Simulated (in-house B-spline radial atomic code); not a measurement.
# Cm³⁺: excited configurations, part 2 of 2

Wanted: excitation energies of Cm³⁺ as differences of total energies (ΔSCF).

Calculated with an in-house B-spline radial atomic code; scalar-relativistic (X2C) M06-2X, spin-polarised. Wanted: excitation energies of Cm³⁺ as differences of total energies (ΔSCF). Earlier steps stand in the parts before.

## 6. Configuration [Xe] 4f13 5d10 5f7 6s2 6p6 7f1

Input settings:

```ini
Z = 96
electrons = 93.0
configuration = [Xe] 4f13 5d10 5f7 6s2 6p6 7f1
hamiltonian = x2c
method = m062x
spin_polarised = True
nucleus = fermi
rms_radius = 5.815319278795736
mass_number = 247
atomic_mass = 247.070352678
speed_of_light = 137.035999084
exact_exchange = averaged over the configuration
```

Main fields:

```text
{
  "status": "converged",
  "scf [iteration, energy, orbital gradient]": [
    [1, -31219.5455697, 0.327],
    [2, -31219.5646647, 0.00882],
    [3, -31219.5766063, 0.00356],
    [4, -31219.5789368, 0.00456],
    [5, -31219.5628759, 0.0111],
    [6, -31219.5782234, 0.00691],
    [7, -31219.5782588, 0.0069],
    [8, -31219.5788814, 0.00714],
    [9, -31219.5729724, 0.00682],
    [10, -31219.5684079, 0.00629],
    [11, -31219.573122, 0.0073],
    [12, -31219.5826306, 0.00577],
    [13, -31219.5842469, 0.00317],
    [14, -31219.5834208, 0.0067],
    [15, -31219.5756046, 0.013],
    [16, -31219.5820192, 0.00281],
    [17, -31219.5766398, 0.00606],
    [18, -31219.5793971, 0.00638],
    [19, -31219.5824427, 0.00476],
    [20, -31219.5827535, 0.00534],
    [21, -31219.5819158, 0.00438],
    [22, -31219.5811503, 0.00613],
    [23, -31219.5851811, 0.0051],
    [24, -31219.5850756, 0.00497],
    [25, -31219.5842144, 0.00624],
    [26, -31219.5830696, 0.00809],
    [27, -31219.5771634, 0.00917],
    [28, -31219.4293742, 0.0163],
    [29, -31219.5789563, 0.0101],
    [30, -31219.5839526, 0.00526],
    [31, -31219.5819661, 0.00664],
    [32, -31219.5832942, 0.00531],
    [33, -31219.582341, 0.00685],
    [34, -31219.5818989, 0.00734],
    [35, -31219.5824903, 0.00761],
    [36, -31219.5852693, 0.00319],
    [37, -31219.5861619, 0.0014],
    [38, -31219.5860432, 0.00261],
    [39, -31219.5860559, 0.0023],
    [40, -31219.58619, 0.00106],
    [41, -31219.5862293, 0.000865],
    [42, -31219.5862503, 0.000106],
    [43, -31219.5862506, 5.76e-05],
    [44, -31219.5862505, 7.91e-05],
    [45, -31219.5862507, 2.67e-05],
    "... 10 more rows left out ..."
  ],
  "energy [hartree]": {"total": -31219.5862508, "kinetic": 39179.6990069, "nuclear": -81303.8613489, "coulomb": 11430.9656295, "exact_exchange": -277.462451831, "xc": -248.92708636},
  "orbitals [hartree, bohr; first row names the columns]": [
    ["name", "occ", "eps", "<r>"],
    ["1s up", 1.0, -4728.1517, 0.011834],
    ["1s down", 1.0, -4728.1518, 0.011834],
    ["2s up", 1.0, -903.1653, 0.052652],
    ["2s down", 1.0, -903.16024, 0.052651],
    ["2p up", 3.0, -746.9323, 0.049732],
    ["2p down", 3.0, -746.92729, 0.049731],
    ["3s up", 1.0, -234.58591, 0.13805],
    ["3s down", 1.0, -234.50058, 0.13803],
    ["3p up", 3.0, -191.33683, 0.14258],
    ["3p down", 3.0, -191.23328, 0.14255],
    ["3d up", 5.0, -153.0113, 0.13111],
    ["3d down", 5.0, -152.89019, 0.13105],
    ["4s up", 1.0, -63.705931, 0.29839],
    ["4s down", 1.0, -63.582859, 0.29843],
    ["4p up", 3.0, -49.38296, 0.32117],
    ["4p down", 3.0, -49.257334, 0.32123],
    ["4d up", 5.0, -34.877673, 0.33333],
    ["4d down", 5.0, -34.728248, 0.33338],
    ["5s up", 1.0, -16.078925, 0.60856],
    ["5s down", 1.0, -15.937852, 0.60798],
    ["5p up", 3.0, -11.36896, 0.68283],
    ["5p down", 3.0, -11.187705, 0.68193],
    ["4f up", 7.0, -20.277243, 0.32415],
    ["4f down", 6.0, -20.132338, 0.32454],
    ["5d up", 5.0, -6.3932635, 0.79557],
    ["5d down", 5.0, -6.1167071, 0.79339],
    ["5f up", 7.0, -1.8557383, 1.0971],
    ["6s up", 1.0, -3.6989588, 1.3111],
    ["6s down", 1.0, -3.5502667, 1.3223],
    ["6p up", 3.0, -2.4208434, 1.5574],
    ["6p down", 3.0, -2.2936178, 1.5978],
    ["7f up", 1.0, -0.32524506, 8.0241]
  ],
  "sum_r [bohr^k]": {"-1": 896.6054, "1": 54.00156, "2": 120.2576},
  "energy_minus_base [hartree]": 18.4907125
}
```

Run time: 2.3 s. Hardware: 1 thread, shared host.

## 7. [Xe] 4f14 5d10 5f7 6s2 6p5 7f1

Settings: those of step 6 with these lines changed.

```diff
@@ -2,3 +2,3 @@
 electrons = 93.0
-configuration = [Xe] 4f13 5d10 5f7 6s2 6p6 7f1
+configuration = [Xe] 4f14 5d10 5f7 6s2 6p5 7f1
 hamiltonian = x2c
```

Main fields:

```text
{
  "status": "converged",
  "warnings": ["restarted with heavier damping"],
  "scf [iteration, energy, orbital gradient]": [
    [1, -31236.3751629, 0.328],
    [2, -31236.3944311, 0.00919],
    [3, -31236.4007684, 0.00705],
    [4, -31236.4048303, 0.00544],
    [5, -31236.4073189, 0.00366],
    [6, -31236.4088, 0.00305],
    [7, -31236.4102043, 0.00319],
    [8, -31236.4116621, 0.00324],
    [9, -31236.4129921, 0.00286],
    [10, -31236.4139155, 0.00239],
    [11, -31236.4143312, 0.00102],
    [12, -31236.4143279, 0.00332],
    [13, -31236.4126247, 0.00615],
    [14, -31236.4072781, 0.013],
    [15, -31236.4034352, 0.00832],
    [16, -31236.4135005, 0.0039],
    [17, -31236.4002591, 0.00754],
    [18, -31236.40444, 0.0113],
    [19, -31236.4113132, 0.00837],
    [20, -31236.4144346, 0.00383],
    [21, -31236.414627, 0.00287],
    [22, -31236.4061928, 0.0132],
    [23, -31236.4131739, 0.00718],
    [24, -31236.4133761, 0.0071],
    [25, -31236.4133746, 0.00713],
    [26, -31236.4145847, 0.00362],
    [27, -31236.4145354, 0.00308],
    [28, -31236.4148393, 0.00154],
    [29, -31236.4147157, 0.00253],
    [30, -31236.4148548, 0.00134],
    [31, -31236.4148881, 0.000766],
    [32, -31236.4148957, 0.000548],
    [33, -31236.4148988, 0.000413],
    [34, -31236.4149038, 3.48e-05],
    [35, -31236.4149037, 7.15e-05],
    [36, -31236.4149038, 2.27e-05],
    [37, -31236.4149036, 0.0001],
    [38, -31236.4149036, 0.000111],
    [39, -31236.4149038, 4.86e-05],
    [40, -31236.4149039, 1.51e-06],
    [41, -31236.4149039, 8.66e-06],
    [42, -31236.4149039, 8.5e-07]
  ],
  "energy [hartree]": {"total": -31236.4149039, "kinetic": 39192.7373923, "nuclear": -81403.8804929, "coulomb": 11503.4451577, "exact_exchange": -279.050136735, "xc": -249.666824278},
  "orbitals [hartree, bohr; first row names the columns]": [
    ["name", "occ", "eps", "<r>"],
    ["1s up", 1.0, -4727.0834, 0.011834],
    ["1s down", 1.0, -4727.0801, 0.011834],
    ["2s up", 1.0, -902.00605, 0.052649],
    ["2s down", 1.0, -902.00277, 0.052649],
    ["2p up", 3.0, -745.7789, 0.049728],
    ["2p down", 3.0, -745.7747, 0.049728],
    ["3s up", 1.0, -233.30803, 0.13805],
    ["3s down", 1.0, -233.27318, 0.13804],
    ["3p up", 3.0, -190.06045, 0.14258],
    ["3p down", 3.0, -190.01857, 0.14258],
    ["3d up", 5.0, -151.73734, 0.1311],
    ["3d down", 5.0, -151.69035, 0.13109],
    ["4s up", 1.0, -62.651652, 0.29912],
    ["4s down", 1.0, -62.61894, 0.29913],
    ["4p up", 3.0, -48.385342, 0.32229],
    ["4p down", 3.0, -48.352223, 0.32229],
    ["4d up", 5.0, -33.910347, 0.33512],
    ["4d down", 5.0, -33.876807, 0.33501],
    ["5s up", 1.0, -15.621165, 0.61393],
    ["5s down", 1.0, -15.512527, 0.61294],
    ["5p up", 3.0, -10.98726, 0.69063],
    ["5p down", 3.0, -10.832222, 0.68911],
    ["4f up", 7.0, -19.263453, 0.32739],
    ["4f down", 7.0, -19.200099, 0.32755],
    ["5d up", 5.0, -6.0950101, 0.81038],
    ["5d down", 5.0, -5.8376322, 0.80467],
    ["5f up", 7.0, -1.6950505, 1.1571],
    ["6s up", 1.0, -3.6054906, 1.3332],
    ["6s down", 1.0, -3.3803983, 1.3402],
    ["6p up", 3.0, -2.3694566, 1.5866],
    ["6p down", 2.0, -2.2000568, 1.6323],
    ["7f up", 1.0, -0.32159012, 8.0315]
  ],
  "sum_r [bohr^k]": {"-1": 897.6427, "1": 53.60695, "2": 120.1482},
  "energy_minus_base [hartree]": 1.66205933
}
```

Run time: 4.8 s. Hardware: 1 thread, shared host.

## 8. The excitation energies

This closing draws on all 2 parts.

| net move | configuration | 2|M_S|+1 | energy above the reference (eV) | largest <r> (bohr) |
| --- | --- | --- | --- | --- |
| 6p → 5f | [Xe] 4f14 5d10 5f8 6s2 6p5 | 8 | 21.760 | 1.67 |
| 5f → 7d | [Rn] 5f6 7d1 | 8 | 23.076 | 4.99 |
| 6p → 7f | [Xe] 4f14 5d10 5f7 6s2 6p5 7f1 | 10 | 45.227 | 8.03 |
| 4f → 7d | [Xe] 4f13 5d10 5f7 6s2 6p6 7d1 | 10 | 496.99 | 4.96 |
| 4f → 7f | [Xe] 4f13 5d10 5f7 6s2 6p6 7f1 | 10 | 503.16 | 8.02 |

**Reading.** At the bottom stands 6p → 5f (21.760 eV), at the top 4f → 7f (503.16 eV). 2 of them lie more than 60 % above minus the reference's highest level (36.489 eV), in the range where a state can decay by emitting an electron. The reference has 2|M_S|+1 = 8; 3 of the configurations differ from it in spin. These are spherical averages at the typed spins, not spectroscopic levels.

Members of this set that are not shown: 3 did not converge.
